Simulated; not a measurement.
# PtF2: what a guessed cell relaxes into, part 3 of 3

Where does this trial cell of PtF2 go when cell and atoms are let free?

DFT PBE+D3(BJ), scalar-relativistic, plane waves, PAW. The steps go on from the part before.

### Step 5. Full relaxation

The end of the coarse run is made exact in the group found at a tolerance of 0.06 Å and reduced to its primitive cell.

Input file input.yaml:

```yaml
crystal:
  lattice:
    - [1.7609720252, 1.0166976728, 4.1908582244]
    - [-1.7609720252, 1.0166976728, 4.1908582244]
    - [0.0, -2.0333953456, 4.1908582244]
  atoms:
    - { symbol: Pt, position: [0.5, 0.5, 0.5], spin: 1.45 }
    - { symbol: F, position: [0.7561746632, 0.7561746632, 0.7561746632], spin: 0.24 }
    - { symbol: F, position: [0.2438253368, 0.2438253368, 0.2438253368], spin: 0.24 }
basis:
  ecutwfc: 420
kpoints:
  mp_grid: { grid: [12, 12, 12] }
hamiltonian:
  xc: pbe
  dispersion: d3bj
scf:
  occupations: { method: gaussian, width: 0.01 }
output:
  forces: true
  stress: true
  eigenvalues: true
  populations: true
magnetization:
  spin_polarized: true
relax:
  adjacent_minimum: "off"
  f_tol: 0.01
  max_steps: 80
  cell: { stress_tol: 0.05 }
```

Command:

```
> dft run input.yaml --threads 1 --pin off --max-ram 2560MiB --backend cpu --events-out ev --progress --plain --runs-dir out
```

The program printed:

```text
Warning: RAYON_NUM_THREADS=1 ignored (pool sized by the plan → 1); use --threads N
[... 9 set-up lines as earlier in the session ...]
Crystal: 3 atoms, lattice volume = 45.019 Å³
Basis set: ecut = 420 eV, 891 PW (Γ), exchange–correlation on 64×64×64 points (8 copies of the dense FFT grid, shifted against one another)
Bands: 21, of which v1, the nominal top of the filled ones, is band 16 counted from 1 (15 counted from 0)
[... 1 set-up line as earlier in the session ...]
Space group: R-3m (ITA 166), of the structure as read, at distance tolerance 3.6e-5 Å
Magnetic group: BNS 166.97 (UNI 1327), of the structure as read, at distance tolerance 3.6e-5 Å
k-points: 189 of 1728
[... 5 set-up lines as earlier in the session ...]
Initial density: superposition of atomic densities (chi_scale 0.1, normalization cell, long waves kept (reshape's long-wave potential 0.08 eV rms))
Starting moments: Σ|m| = 1.93 μB on 3 of 3 sites
[... 2 set-up lines as earlier in the session ...]
SCF iter   1: F=—  HF=-14139.785483 eV  |F-HF|=—  |Δ(HF+E_count)|=         —  Δρ=1.03e-1 (↑8.57e-2 ↓1.03e-1)  dr2=1.51e1  dr2_m=1.40e-1  M=1.163 μB ∫|m|=1.163 μB  β_m=0.30  ethr=3.10e-3  ⟨swp⟩=5.1  Hψ=34640  notcnv=0
Mixer restart at iter 1: flushing history
preconditioner: auto → Kerker (q_TF=auto, 2.577 Å⁻¹)  [metal: Δε(μ)=0.002 eV  Ē_g=13.536 eV  σ=0.010 eV  W_gap=0.12  n_scr=14 (ndim 8)  ℏωp=27.1 eV  f_vac=0.134  D(μ)=5.62/eV (n_scr^D=90)]
spin=Collinear: Kerker preconditioning applied to the charge; magnetization (m = ρ↑ − ρ↓) channel mixes plain (no charge-response kernel on spin).
SCF iter   2: F=—  HF=-14136.379678 eV  |F-HF|=—  |Δ(HF+E_count)|=    3.41e0  Δρ=5.23e-2 (↑4.17e-2 ↓5.23e-2)  dr2=4.31e0  dr2_m=7.30e-2  M=1.067 μB ∫|m|=1.067 μB  β_m=0.44  ethr=3.10e-3  ⟨swp⟩=2.8  Hψ=17495  notcnv=0  defer=340
SCF iter   3: F=—  HF=-14135.341876 eV  |F-HF|=—  |Δ(HF+E_count)|=    1.04e0  Δρ=2.19e-2 (↑1.30e-2 ↓2.19e-2)  dr2=2.25e-1  dr2_m=2.12e-2  M=0.913 μB ∫|m|=0.918 μB  β_m=0.72  ethr=3.10e-3  ⟨swp⟩=3.1  Hψ=16480  notcnv=0  defer=333
SCF iter   4: F=—  HF=-14136.274656 eV  |F-HF|=—  |Δ(HF+E_count)|=         —  Δρ=3.80e-2 (↑3.65e-2 ↓3.80e-2)  dr2=7.07e-2  dr2_m=5.42e-1  M=2.000 μB ∫|m|=2.004 μB  β_m=1.00  ethr=7.02e-4  ⟨swp⟩=2.0  Hψ=17037  notcnv=0  defer=355
Mixer restart at iter 4: flushing history
SCF iter   5: F=—  HF=-14136.197737 eV  |F-HF|=—  |Δ(HF+E_count)|=   7.69e-2  Δρ=6.71e-3 (↑3.34e-3 ↓6.71e-3)  dr2=2.35e-2  dr2_m=6.00e-3  M=2.000 μB ∫|m|=2.015 μB  β_m=0.72  ethr=1.56e-4  ⟨swp⟩=2.9  Hψ=16659  notcnv=0  defer=355
SCF iter   6: F=—  HF=-14136.199886 eV  |F-HF|=—  |Δ(HF+E_count)|=   2.15e-3  Δρ=2.91e-3 (↑1.65e-3 ↓2.91e-3)  dr2=6.57e-3  dr2_m=9.02e-4  M=2.000 μB ∫|m|=2.016 μB  β_m=0.86  ethr=7.34e-5  ⟨swp⟩=2.4  Hψ=13046  notcnv=0  defer=292
SCF iter   7: F=—  HF=-14136.199776 eV  |F-HF|=—  |Δ(HF+E_count)|=   1.10e-4  Δρ=9.97e-4 (↑6.81e-4 ↓9.97e-4)  dr2=5.99e-4  dr2_m=2.64e-5  M=2.000 μB ∫|m|=2.017 μB  β_m=0.92  ethr=2.05e-5  ⟨swp⟩=3.1  Hψ=13687  notcnv=0  defer=292
SCF iter   8: F=—  HF=-14136.200541 eV  |F-HF|=—  |Δ(HF+E_count)|=   7.64e-4  Δρ=3.32e-4 (↑3.32e-4 ↓2.24e-4)  dr2=1.01e-4  dr2_m=4.77e-6  M=2.000 μB ∫|m|=2.017 μB  β_m=0.89  ethr=1.87e-6  ⟨swp⟩=2.3  Hψ=14201  notcnv=0  defer=292
SCF iter   9: F=—  HF=-14136.200635 eV  |F-HF|=—  |Δ(HF+E_count)|=   9.42e-5  Δρ=1.01e-4 (↑1.01e-4 ↓9.52e-5)  dr2=2.80e-5  dr2_m=5.51e-7  M=2.000 μB ∫|m|=2.017 μB  β_m=0.95  ethr=3.15e-7  ⟨swp⟩=2.0  Hψ=13135  notcnv=0  defer=292
SCF iter  10: F=—  HF=-14136.200696 eV  |F-HF|=—  |Δ(HF+E_count)|=   6.13e-5  Δρ=4.96e-5 (↑3.92e-5 ↓4.96e-5)  dr2=5.49e-6  dr2_m=3.23e-8  M=2.000 μB ∫|m|=2.017 μB  β_m=0.97  ethr=8.76e-8  ⟨swp⟩=2.0  Hψ=13147  notcnv=0  defer=292
SCF iter  11: F=—  HF=-14136.401360 eV  |F-HF|=—  |Δ(HF+E_count)|=         —  Δρ=4.38e-2 (↑4.38e-2 ↓4.37e-2)  dr2=2.94e-2  dr2_m=7.72e-1  M=0.666 μB ∫|m|=0.709 μB  β_m=1.00  ethr=1.72e-8  ⟨swp⟩=2.0  Hψ=13164  notcnv=0  defer=292
Mixer restart at iter 11: flushing history
SCF iter  12: F=—  HF=-14136.086138 eV  |F-HF|=—  |Δ(HF+E_count)|=   3.15e-1  Δρ=3.17e-3 (↑3.17e-3 ↓2.57e-3)  dr2=5.24e-3  dr2_m=1.63e-3  M=0.762 μB ∫|m|=0.770 μB  β_m=0.97  ethr=1.56e-4  ⟨swp⟩=3.0  Hψ=16795  notcnv=0  defer=292
SCF iter  13: F=—  HF=-14136.087320 eV  |F-HF|=—  |Δ(HF+E_count)|=   1.18e-3  Δρ=5.32e-3 (↑5.32e-3 ↓5.13e-3)  dr2=1.99e-3  dr2_m=1.08e-2  M=0.606 μB ∫|m|=0.613 μB  β_m=0.61  ethr=1.64e-5  ⟨swp⟩=2.2  Hψ=16484  notcnv=0  defer=351
SCF iter  14: F=—  HF=-14136.086975 eV  |F-HF|=—  |Δ(HF+E_count)|=         —  Δρ=4.56e-3 (↑4.42e-3 ↓4.56e-3)  dr2=1.22e-3  dr2_m=8.09e-3  M=0.582 μB ∫|m|=0.589 μB  ethr=6.22e-6  ⟨swp⟩=2.5  Hψ=10948  notcnv=0  defer=351
Mixer restart at iter 14: flushing history
SCF iter  15: F=—  HF=-14136.200705 eV  |F-HF|=—  |Δ(HF+E_count)|=         —  Δρ=1.25e-5 (↑7.30e-6 ↓1.25e-5)  dr2=3.11e-7  dr2_m=7.55e-9  M=2.000 μB ∫|m|=2.017 μB  β_m=0.75  ethr=1.72e-8  ⟨swp⟩=5.3  Hψ=27672  notcnv=0  defer=226
SCF iter  16: F=—  HF=-14136.200705 eV  |F-HF|=—  |Δ(HF+E_count)|=   4.45e-8  Δρ=7.10e-6 (↑6.07e-6 ↓7.10e-6)  dr2=1.19e-7  dr2_m=3.73e-10  M=2.000 μB ∫|m|=2.017 μB  β_m=0.86  ethr=9.71e-10  ⟨swp⟩=1.1  Hψ=11306  notcnv=0  defer=226
SCF iter  17: F=—  HF=-14136.200705 eV  |F-HF|=—  |Δ(HF+E_count)|=   4.32e-8  Δρ=3.65e-6 (↑3.65e-6 ↓3.30e-6)  dr2=4.74e-8  dr2_m=7.52e-11  M=2.000 μB ∫|m|=2.017 μB  β_m=0.93  ethr=3.70e-10  ⟨swp⟩=2.2  Hψ=10332  notcnv=0  defer=226
SCF iter  18: F=-14136.200705 eV  HF=-14136.200705 eV  |F-HF|=2.32e-9  |Δ(HF+E_count)|=   3.85e-8  Δρ=1.23e-6 (↑9.89e-7 ↓1.23e-6)  dr2=4.07e-9  dr2_m=4.28e-11  M=2.000 μB ∫|m|=2.017 μB  ethr=1.48e-10  ⟨swp⟩=3.6  Hψ=27428  notcnv=0
SCF 1 converged in 18 iterations: F = -14136.200705 eV  dr2 = 4.07e-9
relax step   1: F+E_penalty+E_count = -14136.20070524 eV  Δ(F+E_penalty+E_count) = +0.000e0 eV  max|allowed force component| = 6.618e-3 eV/Å  Δτ_max = 0.0000 Å  P = +0.133 GPa  Ω = 45.019 Å³  (18 SCF iters, dr2 threshold 1.00e-7 eV, accepted)
Crystal: 3 atoms, lattice volume = 44.975 Å³
Basis set: ecut = 420 eV, 889 PW (Γ), exchange–correlation on 64×64×64 points (8 copies of the dense FFT grid, shifted against one another)
Initial density: handed on by an earlier stage of this run
Starting moments: Σ|m| = 1.93 μB on 3 of 3 sites; this step starts from the density that it was given
Initial wavefunctions: those handed on with the density
iter 1 solved again at ethr=1.09e-7 eV; its pass at ethr=3.10e-3 eV (dr2=3.47e-5 eV) is discarded
SCF iter   1: F=—  HF=-14136.201106 eV  |F-HF|=—  |Δ(HF+E_count)|=         —  Δρ=4.30e-4 (↑1.76e-4 ↓4.30e-4)  dr2=4.26e-5  dr2_m=1.75e-5  M=2.000 μB ∫|m|=2.017 μB  β_m=0.65  ethr=1.09e-7  ⟨swp⟩=3.0  Hψ=45377  notcnv=0
preconditioner: auto → none  [insulator: Δε(μ)=0.235 eV  Ē_g=14.061 eV  σ=0.010 eV  W_gap=1.00  n_scr=14 (ndim 8)  ℏωp=27.1 eV  f_vac=0.161  D(μ)=0.00/eV (n_scr^D=0)  ε∞_Penn≈4.7]
SCF iter   2: F=—  HF=-14136.201131 eV  |F-HF|=—  |Δ(HF+E_count)|=   2.48e-5  Δρ=1.38e-4 (↑6.11e-5 ↓1.38e-4)  dr2=3.12e-6  dr2_m=2.39e-6  M=2.000 μB ∫|m|=2.017 μB  β_m=0.51  ethr=1.09e-7  ⟨swp⟩=2.0  Hψ=13216  notcnv=0
SCF iter   3: F=—  HF=-14136.201133 eV  |F-HF|=—  |Δ(HF+E_count)|=   2.47e-6  Δρ=6.96e-5 (↑2.91e-5 ↓6.96e-5)  dr2=3.89e-7  dr2_m=7.04e-7  M=2.000 μB ∫|m|=2.017 μB  β_m=0.60  ethr=9.75e-9  ⟨swp⟩=2.1  Hψ=12275  notcnv=0
SCF iter   4: F=—  HF=-14136.201135 eV  |F-HF|=—  |Δ(HF+E_count)|=   1.78e-6  Δρ=1.50e-5 (↑7.35e-6 ↓1.50e-5)  dr2=4.53e-8  dr2_m=3.66e-8  M=2.000 μB ∫|m|=2.017 μB  β_m=0.66  ethr=1.21e-9  ⟨swp⟩=2.0  Hψ=13419  notcnv=0
SCF iter   5: F=-14136.201135 eV  HF=-14136.201135 eV  |F-HF|=1.46e-8  |Δ(HF+E_count)|=   1.04e-7  Δρ=6.46e-6 (↑6.46e-6 ↓2.88e-6)  dr2=1.88e-8  dr2_m=3.78e-9  M=2.000 μB ∫|m|=2.017 μB  ethr=1.42e-10  ⟨swp⟩=2.0  Hψ=28537  notcnv=0
SCF 2 converged in 5 iterations: F = -14136.201135 eV  dr2 = 1.88e-8
relax step   2: F+E_penalty+E_count = -14136.20113524 eV  Δ(F+E_penalty+E_count) = -4.300e-4 eV  max|allowed force component| = 2.999e-3 eV/Å  Δτ_max = 0.0011 Å  P = -0.010 GPa  Ω = 44.975 Å³  energy of the carried Pulay correction = +1.964e-4 eV  (5 SCF iters, dr2 threshold 1.78e-7 eV, accepted)
Crystal: 3 atoms, lattice volume = 44.928 Å³
Basis set: ecut = 420 eV, 883 PW (Γ), exchange–correlation on 64×64×64 points (8 copies of the dense FFT grid, shifted against one another)
iter 1 solved again at ethr=3.40e-8 eV; its pass at ethr=3.10e-3 eV (dr2=1.09e-5 eV) is discarded
SCF iter   1: F=—  HF=-14136.201363 eV  |F-HF|=—  |Δ(HF+E_count)|=         —  Δρ=3.01e-4 (↑1.27e-4 ↓3.01e-4)  dr2=3.16e-5  dr2_m=9.34e-6  M=2.000 μB ∫|m|=2.017 μB  β_m=0.65  ethr=3.40e-8  ⟨swp⟩=3.0  Hψ=46086  notcnv=0
eigensolver tolerance schedule calibrated: the retry pair's looser diagonalisation under-reported the residual by θ = 0.66 (0.13/decade); ethr = c·dr2/N_el runs at the constant in force after the calibration composes with the one it found (an armed cap, an earlier calibration), c = 5.7e-2
preconditioner: auto → none  [insulator: Δε(μ)=0.227 eV  Ē_g=14.061 eV  σ=0.010 eV  W_gap=1.00  n_scr=14 (ndim 8)  ℏωp=27.1 eV  f_vac=0.160  D(μ)=0.00/eV (n_scr^D=0)  ε∞_Penn≈4.7]
SCF iter   2: F=—  HF=-14136.201368 eV  |F-HF|=—  |Δ(HF+E_count)|=   4.84e-6  Δρ=8.92e-5 (↑4.31e-5 ↓8.92e-5)  dr2=1.63e-6  dr2_m=1.01e-6  M=2.000 μB ∫|m|=2.017 μB  β_m=0.48  ethr=3.40e-8  ⟨swp⟩=2.0  Hψ=13794  notcnv=0
SCF iter   3: F=—  HF=-14136.201369 eV  |F-HF|=—  |Δ(HF+E_count)|=   1.22e-6  Δρ=4.69e-5 (↑2.07e-5 ↓4.69e-5)  dr2=1.77e-7  dr2_m=3.42e-7  M=2.000 μB ∫|m|=2.017 μB  β_m=0.60  ethr=2.92e-9  ⟨swp⟩=2.0  Hψ=12474  notcnv=0
SCF iter   4: F=—  HF=-14136.201370 eV  |F-HF|=—  |Δ(HF+E_count)|=   8.12e-7  Δρ=1.43e-5 (↑4.51e-6 ↓1.43e-5)  dr2=6.26e-8  dr2_m=2.42e-8  M=2.000 μB ∫|m|=2.017 μB  β_m=0.58  ethr=3.17e-10  ⟨swp⟩=2.2  Hψ=13986  notcnv=0
SCF iter   5: F=—  HF=-14136.201370 eV  |F-HF|=—  |Δ(HF+E_count)|=   7.20e-8  Δρ=4.47e-6 (↑4.47e-6 ↓3.02e-6)  dr2=3.23e-9  dr2_m=3.93e-9  M=2.000 μB ∫|m|=2.017 μB  β_m=0.63  ethr=1.12e-10  ⟨swp⟩=2.0  Hψ=12663  notcnv=0
SCF iter   6: F=-14136.201370 eV  HF=-14136.201370 eV  |F-HF|=8.02e-9  |Δ(HF+E_count)|=   1.05e-8  Δρ=4.62e-6 (↑7.29e-7 ↓4.62e-6)  dr2=1.01e-8  dr2_m=2.67e-9  M=2.000 μB ∫|m|=2.017 μB  ethr=5.78e-12  ⟨swp⟩=1.0  Hψ=23436  notcnv=0
the search or the solves at the SCF's close seem to have found levels that the self-consistency loop had missed (the run counts 1). By its estimate they hold under 1e-12 electrons; where the run keeps them, the occupations were computed again with them
SCF 3 converged in 6 iterations: F = -14136.201370 eV  dr2 = 1.01e-8
relax step   3: F+E_penalty+E_count = -14136.20136998 eV  Δ(F+E_penalty+E_count) = -2.347e-4 eV  max|allowed force component| = 1.666e-4 eV/Å  Δτ_max = 0.0005 Å  P = -0.006 GPa  Ω = 44.928 Å³  energy of the carried Pulay correction = +3.898e-4 eV  (6 SCF iters, dr2 threshold 2.21e-8 eV, accepted)
[... 10 lines left out ...]
relax step   4: F+E_penalty+E_count = -14136.20100110 eV  Δ(F+E_penalty+E_count) = +3.689e-4 eV  max|allowed force component| = 2.342e-6 eV/Å  Δτ_max = 0.0000 Å  P = -0.021 GPa  Ω = 44.928 Å³  stress off target by 6.58e-2 GPa  SCF on the basis re-selected at this cell (its energy is not comparable with the rows above)  (7 SCF iters)
[... 11 lines left out ...]
relax step   5: F+E_penalty+E_count = -14136.20130855 eV  Δ(F+E_penalty+E_count) = -3.074e-4 eV  max|allowed force component| = 1.439e-3 eV/Å  Δτ_max = 0.0014 Å  P = +0.004 GPa  Ω = 44.850 Å³  energy of the carried Pulay correction = +2.918e-4 eV  (6 SCF iters, dr2 threshold 1.08e-8 eV, accepted)
iter 1 solved again at ethr=7.20e-8 eV; its pass at ethr=3.10e-3 eV (dr2=2.30e-5 eV) is discarded
SCF iter   1: F=—  HF=-14136.201045 eV  |F-HF|=—  |Δ(HF+E_count)|=         —  Δρ=1.29e-5 (↑1.28e-5 ↓1.29e-5)  dr2=9.03e-8  dr2_m=1.46e-9  M=2.000 μB ∫|m|=2.017 μB  β_m=0.65  ethr=7.20e-8  ⟨swp⟩=3.0  Hψ=56466  notcnv=0
preconditioner: auto → none  [insulator: Δε(μ)=0.225 eV  Ē_g=14.065 eV  σ=0.010 eV  W_gap=1.00  n_scr=14 (ndim 8)  ℏωp=27.2 eV  f_vac=0.160  D(μ)=0.00/eV (n_scr^D=0)  ε∞_Penn≈4.7]
SCF iter   2: F=—  HF=-14136.201045 eV  |F-HF|=—  |Δ(HF+E_count)|=   2.94e-7  Δρ=1.13e-5 (↑9.39e-6 ↓1.13e-5)  dr2=1.34e-7  dr2_m=6.41e-10  M=2.000 μB ∫|m|=2.017 μB  β_m=0.30  ethr=2.82e-10  ⟨swp⟩=2.1  Hψ=12683  notcnv=0
SCF iter   3: F=—  HF=-14136.201045 eV  |F-HF|=—  |Δ(HF+E_count)|=   1.40e-8  Δρ=4.45e-6 (↑4.45e-6 ↓4.04e-6)  dr2=7.06e-9  dr2_m=1.65e-10  M=2.000 μB ∫|m|=2.017 μB  β_m=0.65  ethr=2.82e-10  ⟨swp⟩=2.0  Hψ=12118  notcnv=0
SCF iter   4: F=—  HF=-14136.201045 eV  |F-HF|=—  |Δ(HF+E_count)|=   5.01e-8  Δρ=1.22e-6 (↑4.58e-7 ↓1.22e-6)  dr2=7.43e-10  dr2_m=2.03e-10  M=2.000 μB ∫|m|=2.017 μB  β_m=0.72  ethr=2.21e-11  ⟨swp⟩=2.0  Hψ=12474  notcnv=0
SCF iter   5: F=—  HF=-14136.201045 eV  |F-HF|=—  |Δ(HF+E_count)|=  1.56e-10  Δρ=4.55e-7 (↑3.20e-7 ↓4.55e-7)  dr2=6.87e-11  dr2_m=3.95e-11  M=2.000 μB ∫|m|=2.017 μB  β_m=0.73  ethr=2.32e-12  ⟨swp⟩=2.2  Hψ=11651  notcnv=0
SCF iter   6: F=—  HF=-14136.201045 eV  |F-HF|=—  |Δ(HF+E_count)|=  3.64e-12  Δρ=1.36e-7 (↑9.42e-8 ↓1.36e-7)  dr2=7.02e-12  dr2_m=2.24e-12  M=2.000 μB ∫|m|=2.017 μB  β_m=0.80  ethr=1.00e-12  ⟨swp⟩=1.5  Hψ=10375  notcnv=0
SCF iter   7: F=-14136.201045 eV  HF=-14136.201045 eV  |F-HF|=7.28e-12  |Δ(HF+E_count)|=  7.28e-12  Δρ=4.88e-8 (↑3.38e-8 ↓4.88e-8)  dr2=3.69e-12  dr2_m=4.28e-14  M=2.000 μB ∫|m|=2.017 μB  ethr=1.00e-12  ⟨swp⟩=4.0  Hψ=33106  notcnv=0
SCF 6 converged in 7 iterations: F = -14136.201045 eV  dr2 = 3.69e-12
relax step   6: F+E_penalty+E_count = -14136.20104505 eV  Δ(F+E_penalty+E_count) = +2.635e-4 eV  max|allowed force component| = 1.375e-3 eV/Å  Δτ_max = 0.0000 Å  P = -0.002 GPa  Ω = 44.850 Å³  stress off target by 1.40e-2 GPa  SCF on the basis re-selected at this cell (its energy is not comparable with the rows above)  (7 SCF iters)
basis re-selected at this cell: Δ(F+E_penalty+E_count) = +2.635e-4 eV, ΔP = -0.006 GPa vs the last step (what re-selecting the basis moved, of the pressure what is left beyond the Pulay correction that the steps carried, after the strain that the cell walked since its last selection, with what the two solves' SCF thresholds leave and, on support functions, any second-order correction that the steps lacked; it is no measure of the basis error at this ecutwfc). This SCF's stress stands 1.40e-2 GPa from its target on what of the cell is left free (relax.cell.stress_tol is 5.00e-2 GPa) and its largest allowed force component is 1.38e-3 eV/Å (relax.f_tol is 1.00e-2 eV/Å): within both
SCF converged after 7 iterations
Magnetization: 2.0000 μB (17.0000 up, 15.0000 down)
Absolute magnetization: 2.0169 μB (∫|ρ↑−ρ↓|, with the PAW one-centre terms)
Spin contamination: 0.0021 ħ² per cell (⟨S²⟩ above its minimum at these occupations)
Per-site moments (μB) at R_I (Å): [(1.319464964280904, 0.9299610013823753), (0.22215552836154553, 0.9299610013823753), (0.22215552836154567, 0.9299610013823753)]
Free energy (F): -14136.201045 eV
Harris-Foulkes:  -14136.201045 eV  (|F-HF|=7.28e-12)
Internal energy: -14136.201045 eV  (E = F + TS)
E sigma→0 (E₀):  -14136.201045 eV
Fermi energy:    8.037741 eV
--- Per-component energies (eV) ---
  E_band       = -423.380261
  E_kinetic    = 1044.046955
  E_local      = -3627.291656  (includes V_loc(G=0)·N_el)
  E_nonlocal   = 351.988630
  E_hartree    = 1364.036177
  E_xc         = -416.236760
  E_vxc        = -500.343343  (∫ρ·V_xc dr)
  E_paw        = -9855.178283  (= ΣΔE_a)
  E_vpaw       = -419.857434  (= ΣTr[D̂ρ^β])
  E_aug_tail   = 0.004298  (compensation charges beyond the density's cutoff)
  E_ewald      = -2997.072583
  E_disp       = -0.497824  (pairwise vdW)
  E_smearing   = -0.000000  (= −TS)
  E_closure    = 0.000000  (closes the sum)
  Σ components = -14136.201045   (vs F -14136.201045, Δ=0.00e0)
--- Forces (eV/Å), atoms counted from 1 ---
  atom   1  Pt     0.00000000    -0.00000000     0.00000000
  atom   2  F      0.00000000    -0.00000000     0.00137511
  atom   3  F     -0.00000000     0.00000000    -0.00137511
  max |Σ_I F_I| component: 4.63e-18 eV/Å
--- Stress (GPa, compression-positive) ---
        0.004456       0.000000       0.000000
        0.000000       0.004456       0.000000
        0.000000       0.000000      -0.013978
  P = ⅓ Tr σ = -0.0017 GPa (-0.017 kbar)
--- Band table (eV; the first three rows and the last of 378) ---
  k-point 0 ↑: bands = ["-90.2590", "-44.7614", "-44.7614", "-44.3121", "-16.0560", "-15.3824", "0.8946", "0.8946", "1.2896", "3.2377", "3.2377", "3.9651", "5.7501", "5.7501", "6.8764", "7.9254", "7.9254", "8.4391", "15.5810", "20.4405", "21.1353"]
  k-point 1 ↑: bands = ["-90.2590", "-44.7629", "-44.7618", "-44.3119", "-16.0347", "-15.3955", "0.9371", "0.9527", "1.3395", "3.0636", "3.1748", "3.9116", "5.8002", "5.8116", "6.8933", "7.8290", "7.8950", "8.6461", "15.7388", "19.7834", "21.1975"]
  k-point 2 ↑: bands = ["-90.2589", "-44.7670", "-44.7627", "-44.3113", "-15.9759", "-15.4317", "1.0556", "1.1084", "1.4722", "2.6864", "3.0212", "3.7747", "5.8985", "5.9513", "6.8573", "7.5682", "7.8198", "9.2611", "16.1447", "18.6715", "21.3527"]
  k-point 188 ↓: bands = ["-89.3920", "-43.6132", "-43.6132", "-43.3879", "-15.5058", "-15.1259", "1.7364", "1.7364", "2.2045", "3.3606", "3.5092", "3.5092", "6.4662", "6.4662", "7.0813", "9.3657", "9.3657", "10.5765", "13.2739", "22.2743", "22.2743"]
--- Relaxed structure (4 steps of the walk, 4 accepted, 2 SCFs on fresh bases) ---
  F+E_penalty+E_count = -14136.20104505 eV   max|allowed force component| = 1.375e-3 eV/Å   (the final SCF, on the basis selected at the relaxed cell)
  cell:  # Å, volume = 44.8501 Å³
    - [1.764844145388604, 1.0189332424178452, 4.156805747652669]
    - [-1.764844145388604, 1.0189332424178452, 4.156805747652669]
    - [-1.8383362882331596e-18, -2.0378664848356904, 4.156805747652669]
  atoms:
    - { symbol: Pt, position: [0.5, 0.5, 0.5] }
    - { symbol: F, position: [0.7560157015015629, 0.7560157015015629, 0.7560157015015629] }
    - { symbol: F, position: [0.24398429849843695, 0.24398429849843695, 0.24398429849843695] }
--- Löwdin populations: 3 sites ---
  site symbol       q [e]    m [muB]
     0     Pt     16.8989     1.5134
     1      F      7.4976     0.2364
     2      F      7.4976     0.2364
  spilling = 0.003310 (of n_electrons = 32.000000)
```

Wall time 1.9 min (1 thread of Arm Neoverse V2, shared host); peak memory 0.65 GiB.

Step by step:

```
step  E - E(step 1) (eV/cell)  largest force component (eV/Å)  pressure (GPa)  volume (Å³)
   1                   0.0000                          0.0066            0.13        45.02
   2                  -0.0004                          0.0030           -0.01        44.98
   3                  -0.0007                          0.0002           -0.01        44.93
   4                  -0.0003                          0.0000           -0.02        44.93
   5                  -0.0006                          0.0014            0.00        44.85
   6                  -0.0003                          0.0014            0.00        44.85
```

Step 1 is the start. Steps 4, 6 each repeat the geometry before them on a plane-wave basis chosen anew, so the energy can jump there without any move.

Lengths and angles in the start's conventional setting:

|  | before | after | change |
| --- | --- | --- | --- |
| a (Å) | 3.522 | 3.530 | +0.2 % |
| b (Å) | 3.522 | 3.530 | +0.2 % |
| c (Å) | 12.573 | 12.470 | -0.8 % |
| volume (Å³/atom) | 15.01 | 14.95 | -0.4 % |
| shortest distance (Å) | 2.253 | 2.254 | +0.1 % |
| space group (0.01 Å) | R-3m | R-3m | same |

The run keeps the 12 symmetry operations of the start, so it could not have lowered the symmetry.

Site by site:

```
atom  moment in the atom's sphere (μB)  Löwdin electrons
 Pt1                              1.32             16.90
  F2                              0.22              7.50
  F3                              0.22              7.50
```

### Step 6. What came out

The summary covers parts 1 to 3. Changes of volume or cell count from the first structure of part 1.

| quantity | value |
| --- | --- |
| symmetry at the end (tolerance 0.02 Å) | space group R-3m (No. 166) |
| conventional cell | a = 3.530 Å, b = 3.530 Å, c = 12.470 Å, α = 90.00°, β = 90.00°, γ = 120.00° |
| volume | 14.95 Å³/atom |
| energy over the elements (uncorrected; H, N, O, F and Cl as molecules) | -0.41 eV/atom |
| gap on the mesh | 0.23 eV |
| total moment | 2.00 μB/cell |

What this shows: The space group R-3m (No. 166) is kept, and the volume per atom grows by 39.5 % from the first guess. It lies below the elements, which doesn't yet make it stable: competing phases were not computed in this session. No finished test with a distortion of lower symmetry is shown, so the end may be a saddle point. These runs have no spin-orbit coupling; with Pt it would split and shift bands. Other magnetic orders were not searched.
